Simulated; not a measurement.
**Migration of Li in Si**

How high is the barrier in Si when interstitial Li hops to an equivalent place? Supercell of 32 sites with charge +1; relaxed ends, then a climbing-image band.

Program: an electronic-structure code. Level of theory: DFT PBE, scalar-relativistic, plane waves, PAW. These are calculated values, not measurements.

## (1) The system as given

The structure is cubic, space group Fd-3m (No. 227). Conventional cell: a = 5.444 Å, b = 5.444 Å, c = 5.444 Å, α = 90.00°, β = 90.00°, γ = 90.00°. Around Si (site symmetry -43m) lie 4 Si at 2.36 Å.

As a file:

```cif
data_structure
_symmetry_space_group_name_H-M 'P 1'
_symmetry_Int_Tables_number 1
_cell_length_a 3.8493
_cell_length_b 3.8493
_cell_length_c 3.8493
_cell_angle_alpha 60.000
_cell_angle_beta 60.000
_cell_angle_gamma 60.000
_cell_volume 40.33
loop_
_atom_site_label
_atom_site_type_symbol
_atom_site_fract_x
_atom_site_fract_y
_atom_site_fract_z
_atom_site_occupancy
Si1 Si 0.75000 0.75000 0.75000 1
Si2 Si 0.50000 0.50000 0.50000 1
```

Source of the structure: the Materials Project (structure only).

## (2) Quick check of gap, pressure and forces

File input.yaml:

```yaml
crystal:
  lattice:
    - [0.0, 2.72185119, 2.72185119]
    - [2.72185119, 0.0, 2.72185119]
    - [2.72185119, 2.72185119, 0.0]
  atoms:
    - { symbol: Si, position: [0.75, 0.75, 0.75] }
    - { symbol: Si, position: [0.5, 0.5, 0.5] }
basis:
  ecutwfc: 420
kpoints:
  mp_grid: { grid: [6, 6, 6] }
hamiltonian:
  xc: pbe
scf:
  occupations: { method: gaussian, width: 0.1 }
output:
  forces: true
  stress: true
  eigenvalues: true
```

Command:

```bash
$ dft run input.yaml --threads 4 --pin off --max-ram 10240MiB --backend cpu --events-out ev --progress --plain --runs-dir out
```

Output (excerpt; [...] marks lines left out):

```text
[...]
SCF converged after 6 iterations
Free energy (F): -1271.594045 eV
[...]
E sigma→0 (E₀):  -1271.594045 eV
Fermi energy:    6.515569 eV
[...]
--- Forces (eV/Å), atoms counted from 1 ---
  atom   1  Si     0.00000000     0.00000000    -0.00000000
  atom   2  Si    -0.00000000    -0.00000000    -0.00000000
[...]
--- Stress (GPa, compression-positive) ---
        1.405458       0.000000      -0.000000
        0.000000       1.405458      -0.000000
       -0.000000      -0.000000       1.405458
  P = ⅓ Tr σ = 1.4055 GPa (14.055 kbar)
--- Band table (eV; the first three rows and the last of 16) ---
  k-point 0: bands = ["-5.7515", "6.1624", "6.1624", "6.1624", "8.7170", "8.7170", "8.7170", "9.4446"]
[...]
```

Run time: 0.27 s. Hardware: 4 threads of Arm Neoverse V1, shared host; peak memory 0.26 GiB.

The probe gives pressure 1.4 GPa, largest force 0.00 eV/Å, gap on this mesh 0.72 eV. The gap decides the next run's mesh: 8×8×8 points and a smearing of 0.02 eV.

## (3) Full relaxation

Changes to input.yaml since step 2:

```diff
@@ -11,3 +11,3 @@
 kpoints:
-  mp_grid: { grid: [6, 6, 6] }
+  mp_grid: { grid: [8, 8, 8] }
 hamiltonian:
@@ -15,3 +15,3 @@
 scf:
-  occupations: { method: gaussian, width: 0.1 }
+  occupations: { method: gaussian, width: 0.02 }
 output:
@@ -20 +20,10 @@
   eigenvalues: true
+  write_density: true
+  write_potential: true
+  elf: true
+  volumetric_format: npy
+relax:
+  adjacent_minimum: "off"
+  f_tol: 0.005
+  max_steps: 80
+  cell: { stress_tol: 0.05 }
```

Command:

```bash
$ dft run input.yaml --threads 4 --pin off --max-ram 10240MiB --backend cpu --events-out ev --progress --plain --runs-dir out
```

Output:

```text
Warning: RAYON_NUM_THREADS=4 ignored (pool sized by the plan → 4); use --threads N
Engine: dft, aarch64-unknown-linux-gnu
Pseudopotentials: kind: paw
Pseudopotential: Si, paw, valence charge 4, recommended cutoff 420 eV (normal), Si.paw
Functional definition: PBE
  parameter kappa = 0.804
  parameter beta = 0.06672455060314922
  exchange = pbe_x(kappa = kappa, mu = beta*pi^2/3)
  correlation = pbe_c(beta = beta)
Crystal: 2 atoms, lattice volume = 40.330 Å³
Basis set: ecut = 420 eV, 749 PW (Γ), exchange–correlation on 54×54×54 points (8 copies of the dense FFT grid, shifted against one another)
Bands: 8, of which v1, the nominal top of the filled ones, is band 4 counted from 1 (3 counted from 0)
Symmetry: 48 space group operations
Space group: Fd-3m (ITA 227), of the structure as read, at distance tolerance 3.4e-5 Å
k-points: 29 of 512
Non-local potential: Si, projectors of the file, l = 0: 2, l = 1: 2, l = 2: 2
PAW form: soft (Blöchl's): semilocal exchange-correlation on the pseudo side does not see the compensation charge
PAW one-centre angular grid: Si, 110 points (default); XC on 64 Gauss nodes
Initial density: superposition of atomic densities (neutral atoms: chi_scale 0, normalization atom), corrected by the library's trained network
Initial wavefunctions: pseudopotential atomic-orbital guess
Functional: x = pbe(κ = 0.804, μ = 0.2195149727645171), c = pbe(β = 0.06672455060314922)
SCF iter   1: F=—  HF=-1271.613622 eV  |F-HF|=—  |Δ(HF+E_count)|=         —  Δρ=1.14e-3  dr2=2.88e-4  ethr=1.77e-3  ⟨swp⟩=6.2  Hψ=2108  notcnv=0
preconditioner: auto → none  [insulator: Δε(μ)=0.625 eV  Ē_g=9.448 eV  σ=0.020 eV  W_gap=1.00  n_scr=8 (ndim 8)  ℏωp=16.5 eV  f_vac=0.000  D(μ)=0.00/eV (n_scr^D=0)  ε∞_Penn≈4.1]
SCF iter   2: F=—  HF=-1271.613993 eV  |F-HF|=—  |Δ(HF+E_count)|=   3.72e-4  Δρ=4.77e-4  dr2=4.71e-5  ethr=3.60e-6  ⟨swp⟩=2.1  Hψ=603  notcnv=0
SCF iter   3: F=—  HF=-1271.614035 eV  |F-HF|=—  |Δ(HF+E_count)|=   4.15e-5  Δρ=9.18e-5  dr2=2.16e-6  ethr=5.89e-7  ⟨swp⟩=2.1  Hψ=349  notcnv=0
SCF iter   4: F=—  HF=-1271.614036 eV  |F-HF|=—  |Δ(HF+E_count)|=   1.30e-6  Δρ=1.99e-5  dr2=1.20e-7  ethr=2.70e-8  ⟨swp⟩=2.0  Hψ=348  notcnv=0
iter 5 did not close the SCF: its close was put off for the readings that it lacked (scf_convergence_deferred on its scf_iter line)
SCF iter   5: F=-1271.614036 eV  HF=-1271.614036 eV  |F-HF|=8.12e-10  |Δ(HF+E_count)|=   2.68e-8  Δρ=2.52e-6  dr2=1.16e-9  ethr=1.50e-9  ⟨swp⟩=2.0  Hψ=348  notcnv=0
SCF iter   6: F=-1271.614036 eV  HF=-1271.614036 eV  |F-HF|=3.64e-12  |Δ(HF+E_count)|=  7.75e-10  Δρ=3.09e-7  dr2=2.43e-11  ethr=1.45e-11  ⟨swp⟩=4.2  Hψ=1064  notcnv=0
SCF 1 converged in 6 iterations: F = -1271.614036 eV  dr2 = 2.43e-11
relax step   1: F+E_penalty+E_count = -1271.61403627 eV  Δ(F+E_penalty+E_count) = +0.000e0 eV  max|allowed force component| = 2.313e-17 eV/Å  Δτ_max = 0.0000 Å  P = +1.343 GPa  Ω = 40.330 Å³  (6 SCF iters, dr2 threshold 1.00e-7 eV, accepted)
Crystal: 2 atoms, lattice volume = 40.778 Å³
Basis set: ecut = 420 eV, 821 PW (Γ), exchange–correlation on 54×54×54 points (8 copies of the dense FFT grid, shifted against one another)
Initial density: handed on by an earlier stage of this run
Initial wavefunctions: those handed on with the density
iter 1 solved again at ethr=2.76e-6 eV; its pass at ethr=3.10e-3 eV (dr2=2.21e-4 eV) is discarded
SCF iter   1: F=—  HF=-1271.616350 eV  |F-HF|=—  |Δ(HF+E_count)|=         —  Δρ=6.30e-4  dr2=2.28e-4  ethr=2.76e-6  ⟨swp⟩=2.7  Hψ=2163  notcnv=0
preconditioner: auto → none  [insulator: Δε(μ)=0.638 eV  Ē_g=9.393 eV  σ=0.020 eV  W_gap=1.00  n_scr=8 (ndim 8)  ℏωp=16.4 eV  f_vac=0.000  D(μ)=0.00/eV (n_scr^D=0)  ε∞_Penn≈4.1]
SCF iter   2: F=—  HF=-1271.616291 eV  |F-HF|=—  |Δ(HF+E_count)|=   5.93e-5  Δρ=2.52e-4  dr2=3.25e-5  ethr=2.76e-6  ⟨swp⟩=1.3  Hψ=254  notcnv=0
SCF iter   3: F=—  HF=-1271.616284 eV  |F-HF|=—  |Δ(HF+E_count)|=   6.94e-6  Δρ=2.76e-5  dr2=2.29e-7  ethr=4.06e-7  ⟨swp⟩=2.1  Hψ=348  notcnv=0
SCF iter   4: F=-1271.616284 eV  HF=-1271.616284 eV  |F-HF|=5.56e-9  |Δ(HF+E_count)|=   2.34e-7  Δρ=2.83e-6  dr2=2.47e-9  ethr=2.50e-9  ⟨swp⟩=9.0  Hψ=1680  notcnv=0
SCF 2 converged in 4 iterations: F = -1271.616284 eV  dr2 = 2.47e-9
relax step   2: F+E_penalty+E_count = -1271.61628412 eV  Δ(F+E_penalty+E_count) = -2.248e-3 eV  max|allowed force component| = 7.864e-17 eV/Å  Δτ_max = 0.0000 Å  P = +0.318 GPa  Ω = 40.778 Å³  energy of the carried Pulay correction = -6.220e-5 eV  (4 SCF iters, dr2 threshold 2.00e-7 eV, accepted)
Crystal: 2 atoms, lattice volume = 40.919 Å³
iter 1 solved again at ethr=2.67e-7 eV; its pass at ethr=3.10e-3 eV (dr2=2.14e-5 eV) is discarded
SCF iter   1: F=—  HF=-1271.616418 eV  |F-HF|=—  |Δ(HF+E_count)|=         —  Δρ=1.95e-4  dr2=2.21e-5  ethr=2.67e-7  ⟨swp⟩=2.2  Hψ=2115  notcnv=0
preconditioner: auto → none  [insulator: Δε(μ)=0.647 eV  Ē_g=9.377 eV  σ=0.020 eV  W_gap=1.00  n_scr=8 (ndim 8)  ℏωp=16.4 eV  f_vac=0.000  D(μ)=0.00/eV (n_scr^D=0)  ε∞_Penn≈4.1]
SCF iter   2: F=—  HF=-1271.616408 eV  |F-HF|=—  |Δ(HF+E_count)|=   9.73e-6  Δρ=7.88e-5  dr2=3.20e-6  ethr=2.67e-7  ⟨swp⟩=1.3  Hψ=254  notcnv=0
SCF iter   3: F=-1271.616408 eV  HF=-1271.616408 eV  |F-HF|=2.12e-8  |Δ(HF+E_count)|=   4.99e-7  Δρ=8.73e-6  dr2=2.27e-8  ethr=2.50e-9  ⟨swp⟩=6.3  Hψ=1358  notcnv=0
SCF 3 converged in 3 iterations: F = -1271.616408 eV  dr2 = 2.27e-8
relax step   3: F+E_penalty+E_count = -1271.61640766 eV  Δ(F+E_penalty+E_count) = -1.235e-4 eV  max|allowed force component| = 7.864e-17 eV/Å  Δτ_max = 0.0000 Å  P = +0.007 GPa  Ω = 40.919 Å³  energy of the carried Pulay correction = -8.164e-5 eV  (3 SCF iters, dr2 threshold 2.00e-7 eV, accepted)
Initial wavefunctions: pseudopotential atomic-orbital guess (no wavefunctions were taken with the density)
iter 1 solved again at ethr=1.03e-7 eV; its pass at ethr=3.10e-3 eV (dr2=8.23e-6 eV) is discarded
SCF iter   1: F=—  HF=-1271.616504 eV  |F-HF|=—  |Δ(HF+E_count)|=         —  Δρ=1.30e-5  dr2=2.64e-8  ethr=1.03e-7  ⟨swp⟩=3.0  Hψ=2827  notcnv=0
preconditioner: auto → none  [insulator: Δε(μ)=0.649 eV  Ē_g=9.378 eV  σ=0.020 eV  W_gap=1.00  n_scr=8 (ndim 8)  ℏωp=16.4 eV  f_vac=0.000  D(μ)=0.00/eV (n_scr^D=0)  ε∞_Penn≈4.1]
SCF iter   2: F=—  HF=-1271.616497 eV  |F-HF|=—  |Δ(HF+E_count)|=   7.12e-6  Δρ=6.67e-6  dr2=7.33e-9  ethr=3.30e-10  ⟨swp⟩=2.5  Hψ=353  notcnv=0
SCF iter   3: F=—  HF=-1271.616497 eV  |F-HF|=—  |Δ(HF+E_count)|=   4.26e-8  Δρ=4.48e-7  dr2=5.13e-11  ethr=9.16e-11  ⟨swp⟩=2.0  Hψ=347  notcnv=0
SCF iter   4: F=-1271.616497 eV  HF=-1271.616497 eV  |F-HF|=9.09e-12  |Δ(HF+E_count)|=  3.52e-11  Δρ=1.51e-7  dr2=3.61e-12  ethr=1.00e-12  ⟨swp⟩=5.9  Hψ=918  notcnv=0
SCF 4 converged in 4 iterations: F = -1271.616497 eV  dr2 = 3.61e-12
relax step   4: F+E_penalty+E_count = -1271.61649663 eV  Δ(F+E_penalty+E_count) = -8.897e-5 eV  max|allowed force component| = 9.252e-17 eV/Å  Δτ_max = 0.0000 Å  P = +0.012 GPa  Ω = 40.919 Å³  stress off target by 1.15e-2 GPa  SCF on the basis re-selected at this cell (its energy is not comparable with the rows above)  (4 SCF iters)
basis re-selected at this cell: Δ(F+E_penalty+E_count) = -8.897e-5 eV, ΔP = +0.004 GPa vs the last step (what re-selecting the basis moved, of the pressure what is left beyond the Pulay correction that the steps carried, after the strain that the cell walked since its last selection, with what the two solves' SCF thresholds leave and, on support functions, any second-order correction that the steps lacked; it is no measure of the basis error at this ecutwfc). This SCF's stress stands 1.15e-2 GPa from its target on what of the cell is left free (relax.cell.stress_tol is 5.00e-2 GPa) and its largest allowed force component is 9.25e-17 eV/Å (relax.f_tol is 5.00e-3 eV/Å): within both
SCF converged after 4 iterations
Free energy (F): -1271.616497 eV
Harris-Foulkes:  -1271.616497 eV  (|F-HF|=9.09e-12)
Internal energy: -1271.616497 eV  (E = F + TS)
E sigma→0 (E₀):  -1271.616497 eV
Fermi energy:    6.329239 eV
--- Per-component energies (eV) ---
  E_band       = 8.031160
  E_kinetic    = 80.156527
  E_local      = -56.161366  (includes V_loc(G=0)·N_el)
  E_nonlocal   = 51.743674
  E_hartree    = 15.187325
  E_xc         = -110.122673
  E_vxc        = -93.154806  (∫ρ·V_xc dr)
  E_paw        = -1025.533991  (= ΣΔE_a)
  E_vpaw       = -4.927528  (= ΣTr[D̂ρ^β])
  E_aug_tail   = 0.000013  (compensation charges beyond the density's cutoff)
  E_ewald      = -226.886004
  E_smearing   = -0.000000  (= −TS)
  E_closure    = -0.000000  (closes the sum)
  Σ components = -1271.616497   (vs F -1271.616497, Δ=0.00e0)
--- Forces (eV/Å), atoms counted from 1 ---
  atom   1  Si    -0.00000000     0.00000000     0.00000000
  atom   2  Si     0.00000000     0.00000000    -0.00000000
  max |Σ_I F_I| component: 1.85e-17 eV/Å
--- Stress (GPa, compression-positive) ---
        0.011541      -0.000000      -0.000000
       -0.000000       0.011541      -0.000000
       -0.000000      -0.000000       0.011541
  P = ⅓ Tr σ = 0.0115 GPa (0.115 kbar)
--- Band table (eV; the first three rows and the last of 29) ---
  k-point 0: bands = ["-5.8086", "6.0052", "6.0052", "6.0052", "8.5564", "8.5564", "8.5564", "9.1216"]
  k-point 1: bands = ["-5.6083", "4.4126", "5.7223", "5.7223", "8.4404", "8.9720", "8.9720", "10.5251"]
  k-point 2: bands = ["-5.0242", "2.1175", "5.2593", "5.2593", "7.9566", "9.4903", "9.4903", "12.7442"]
  k-point 28: bands = ["-1.5884", "-1.5884", "2.2449", "2.2449", "10.2743", "10.2743", "10.9285", "10.9285"]
--- Relaxed structure (3 steps of the walk, 3 accepted, 1 SCFs on fresh bases) ---
  F+E_penalty+E_count = -1271.61649663 eV   max|allowed force component| = 9.252e-17 eV/Å   (the final SCF, on the basis selected at the relaxed cell)
  cell:  # Å, volume = 40.9189 Å³
    - [-7.897826650988165e-34, 2.7350468792673523, 2.7350468792673523]
    - [2.7350468792673523, -4.585834829606032e-34, 2.7350468792673523]
    - [2.7350468792673523, 2.7350468792673523, -1.2738430082238977e-34]
  atoms:
    - { symbol: Si, position: [0.75, 0.75, 0.75] }
    - { symbol: Si, position: [0.5, 0.5, 0.5] }
```

Run time: 1.2 s. Hardware: 4 threads of Arm Neoverse V1, shared host; peak memory 0.29 GiB.

The steps of the relaxation:

| step | energy from step 1 (eV/cell) | largest force component (eV/Å) | pressure (GPa) | volume (Å³) |
| --- | --- | --- | --- | --- |
| 1 | 0.0000 | 0.0000 | 1.34 | 40.33 |
| 2 | -0.0022 | 0.0000 | 0.32 | 40.78 |
| 3 | -0.0024 | 0.0000 | 0.01 | 40.92 |
| 4 | -0.0025 | 0.0000 | 0.01 | 40.92 |

Step 1 is the start. Step 4 repeats the geometry before it on a plane-wave basis chosen anew for that cell, so its energy need not be comparable with the rows above.

Lengths and angles in the start's conventional setting:

|  | before | after | change |
| --- | --- | --- | --- |
| a (Å) | 5.444 | 5.470 | +0.5 % |
| b (Å) | 5.444 | 5.470 | +0.5 % |
| c (Å) | 5.444 | 5.470 | +0.5 % |
| volume (Å³/atom) | 20.16 | 20.46 | +1.5 % |
| shortest distance (Å) | 2.357 | 2.369 | +0.5 % |
| space group (0.01 Å) | Fd-3m | Fd-3m | same |

The run keeps the 48 symmetry operations of the start, so it could not have lowered the symmetry.

The maps below are laid out on this run's own conventional cell (a, b, c = 5.470, 5.470, 5.470 Å).

Density in a lattice plane of the grid's cell (edges 5.47 and 5.47 Å, at 0.000 of the third edge), which holds Si.

Ten even steps from '0' (0.02 e/Å³) to '9' (0.39 e/Å³):
```
000012368974247986321000
000012358998789985321000
001122357899999875322110
122223345666666654332222
333333333333333333333333
666654332222122223345666
999875322110001122357899
789985321000000012358998
247986321000000012368974
025886321000000012368852
247986321000000012368974
789985321000000012358998
999875322110001122357899
666654332222122223345666
333333333333333333333333
122223345666666654332222
001122357899999875322110
000012358998789985321000
000012368974247986321000
000012368852025886321000
```
Columns run along the first of these edges and rows up along the second, over one cell in 24 and 20 even steps from the bottom left corner. Atoms in the plane (fractional): Si at (0.00, 0.50), Si at (0.50, 0.00).

ELF in the same plane.

Values, 12 rows by 12 columns:
```
0.03 0.05 0.18 0.53 0.75 0.55 0.30 0.55 0.75 0.53 0.18 0.05
0.14 0.18 0.29 0.53 0.75 0.75 0.64 0.75 0.75 0.53 0.29 0.18
0.47 0.53 0.53 0.47 0.53 0.53 0.47 0.53 0.53 0.47 0.53 0.53
0.64 0.75 0.75 0.53 0.29 0.18 0.14 0.18 0.29 0.53 0.75 0.75
0.30 0.55 0.75 0.53 0.18 0.05 0.03 0.05 0.18 0.53 0.75 0.55
0.54 0.30 0.64 0.47 0.14 0.03 0.01 0.03 0.14 0.47 0.64 0.30
0.30 0.55 0.75 0.53 0.18 0.05 0.03 0.05 0.18 0.53 0.75 0.55
0.64 0.75 0.75 0.53 0.29 0.18 0.14 0.18 0.29 0.53 0.75 0.75
0.47 0.53 0.53 0.47 0.53 0.53 0.47 0.53 0.53 0.47 0.53 0.53
0.14 0.18 0.29 0.53 0.75 0.75 0.64 0.75 0.75 0.53 0.29 0.18
0.03 0.05 0.18 0.53 0.75 0.55 0.30 0.55 0.75 0.53 0.18 0.05
0.01 0.03 0.14 0.47 0.64 0.30 0.54 0.30 0.64 0.47 0.14 0.03
```
Columns run along the first of these edges and rows up along the second, over one cell in 12 and 12 even steps from the bottom left corner. Atoms in the plane (fractional): Si at (0.00, 0.50), Si at (0.50, 0.00).

Both are smooth fields of the valence electrons: close to the nuclei they are not physical.

Maxima of ELF outside the ion cores: 0.95 on the Si–Si line, 1.0 Å from Si.

## (4) Changing settings: xc r2scan, occupations.method methfessel_paxton, occupations.width 0.05, ecutwfc left out

File input.yaml:

```yaml
crystal:
  lattice:
    - [0.0, 2.7350468793, 2.7350468793]
    - [2.7350468793, 0.0, 2.7350468793]
    - [2.7350468793, 2.7350468793, 0.0]
  atoms:
    - { symbol: Si, position: [0.75, 0.75, 0.75] }
    - { symbol: Si, position: [0.5, 0.5, 0.5] }
kpoints:
  mp_grid: { grid: [8, 8, 8] }
hamiltonian:
  xc: r2scan
scf:
  occupations: { method: methfessel_paxton, width: 0.05 }
output:
  forces: true
  eigenvalues: true
  stress: true
```

Command:

```bash
$ dft run input.yaml --threads 4 --pin off --max-ram 10240MiB --backend cpu --events-out ev --progress --plain --runs-dir out
```

Output (excerpt; [...] marks lines left out):

```text
Warning: RAYON_NUM_THREADS=4 ignored (pool sized by the plan → 4); use --threads N
[...]
[... 1 set-up line as earlier in the session ...]
Pseudopotential: Si, paw, valence charge 4, recommended cutoff 500 eV (meta_gga), Si.paw
Functional definition: r2SCAN
[...]
Crystal: 2 atoms, lattice volume = 40.919 Å³
Basis set: ecut = 500 eV, 1037 PW (Γ), exchange–correlation on 120×120×120 points (64 copies of the dense FFT grid, shifted against one another)
[...]
--- Forces (eV/Å), atoms counted from 1 ---
  atom   1  Si    -0.00000000    -0.00000000     0.00000000
  atom   2  Si     0.00000000    -0.00000000    -0.00000000
[...]
--- Stress (GPa, compression-positive) ---
       -1.332768       0.000000      -0.000000
       -0.000000      -1.332768       0.000000
        0.000000       0.000000      -1.332768
  P = ⅓ Tr σ = -1.3328 GPa (-13.328 kbar)
--- Band table (eV; the first three rows and the last of 29) ---
  k-point 0: bands = ["-6.4541", "5.9284", "5.9284", "5.9284", "8.6614", "8.6614", "8.6614", "9.6420"]
[...]
```

Wall time 0.71 s (4 threads of Arm Neoverse V1, shared host); peak memory 0.38 GiB.

```
    run     ending   energy change  pressure (GPa)  gap (eV)  force (eV/Å)  cycles    time
 step 3  converged               -             0.0      0.65          0.00       -   1.2 s
variant  converged  not comparable            -1.3      0.83          0.00       5  0.71 s
```

A change of functional puts the total energy on another scale; the pressure goes from 0.0 to -1.3 GPa and the gap on the mesh goes from 0.65 to 0.83 eV. The smearing and cutoff changed too.

## (5) The defect cell, relaxed

The supercell's rows are -1 -1 3; -1 -1 -1; 3 -1 -1 in vectors of the relaxed cell. Atom 33 is the Li that will move.

File input.yaml:

```yaml
crystal:
  lattice:
    - [5.4700937585, 5.4700937585, -5.4700937585]
    - [-5.4700937585, -5.4700937585, -5.4700937585]
    - [-5.4700937585, 5.4700937585, 5.4700937585]
  atoms:
    - { symbol: Si, position: [0.25, 0.0, 0.0] }
    - { symbol: Si, position: [0.5, 0.75, 0.0] }
    - { symbol: Si, position: [0.75, 0.5, 0.0] }
    - { symbol: Si, position: [0.75, 0.0, 0.5] }
    - { symbol: Si, position: [0.0, 0.0, 0.25] }
    - { symbol: Si, position: [0.25, 0.75, 0.25] }
    - { symbol: Si, position: [0.5, 0.5, 0.25] }
    - { symbol: Si, position: [0.75, 0.25, 0.25] }
    - { symbol: Si, position: [0.0, 0.25, 0.0] }
    - { symbol: Si, position: [0.5, 0.0, 0.75] }
    - { symbol: Si, position: [0.75, 0.75, 0.75] }
    - { symbol: Si, position: [0.0, 0.75, 0.5] }
    - { symbol: Si, position: [0.25, 0.5, 0.5] }
    - { symbol: Si, position: [0.5, 0.25, 0.5] }
    - { symbol: Si, position: [0.0, 0.5, 0.75] }
    - { symbol: Si, position: [0.25, 0.25, 0.75] }
    - { symbol: Si, position: [0.25, 0.25, 0.0] }
    - { symbol: Si, position: [0.5, 0.0, 0.0] }
    - { symbol: Si, position: [0.75, 0.75, 0.0] }
    - { symbol: Si, position: [0.75, 0.25, 0.5] }
    - { symbol: Si, position: [0.0, 0.25, 0.25] }
    - { symbol: Si, position: [0.25, 0.0, 0.25] }
    - { symbol: Si, position: [0.5, 0.75, 0.25] }
    - { symbol: Si, position: [0.75, 0.5, 0.25] }
    - { symbol: Si, position: [0.0, 0.5, 0.0] }
    - { symbol: Si, position: [0.5, 0.25, 0.75] }
    - { symbol: Si, position: [0.75, 0.0, 0.75] }
    - { symbol: Si, position: [0.0, 0.0, 0.5] }
    - { symbol: Si, position: [0.25, 0.75, 0.5] }
    - { symbol: Si, position: [0.5, 0.5, 0.5] }
    - { symbol: Si, position: [0.0, 0.75, 0.75] }
    - { symbol: Si, position: [0.25, 0.5, 0.75] }
    - { symbol: Li, position: [-0.0036471589, -0.0126019476, -0.0157691123] }
total_charge: 1
basis:
  ecutwfc: 420
  xc_grid: 2
kpoints:
  mp_grid: { grid: [2, 2, 2], shift: [0.5, 0.5, 0.5] }
hamiltonian:
  xc: pbe
scf:
  occupations: { method: gaussian, width: 0.02 }
output:
  forces: true
  stress: false
  eigenvalues: true
  write_density: true
  write_potential: true
  elf: true
  volumetric_format: npy
relax:
  adjacent_minimum: "off"
  f_tol: 0.02
  max_steps: 60
```

Command:

```bash
$ dft run input.yaml --threads 4 --pin off --max-ram 10240MiB --backend cpu --events-out ev --progress --plain --runs-dir out
```

Output (excerpt; [...] marks lines left out):

```text
Warning: RAYON_NUM_THREADS=4 ignored (pool sized by the plan → 4); use --threads N
[...]
[... 2 set-up lines as earlier in the session ...]
Pseudopotential: Li, paw, valence charge 3, recommended cutoff 420 eV (normal), Li.paw
[... 1 set-up line as earlier in the session ...]
[...]
Crystal: 33 atoms, lattice volume = 654.703 Å³
[...]
Fermi energy:    6.075008 eV
[...]
--- Forces (eV/Å), atoms counted from 1 ---
  atom   1  Si     0.00060576    -0.00024338     0.00006352
  atom   2  Si     0.00030307    -0.00011447    -0.00021590
  atom   3  Si     0.00008315    -0.00035568     0.00005460
  atom   4  Si     0.00004132    -0.00011187     0.00028264
  atom   5  Si    -0.00011981     0.00073176     0.00090411
  atom   6  Si     0.00008806     0.00004960    -0.00029612
  atom   7  Si     0.00016337     0.00008011     0.00033654
  atom   8  Si     0.00000564     0.00002699    -0.00013086
[...]
```

[end of part 1 of 2]
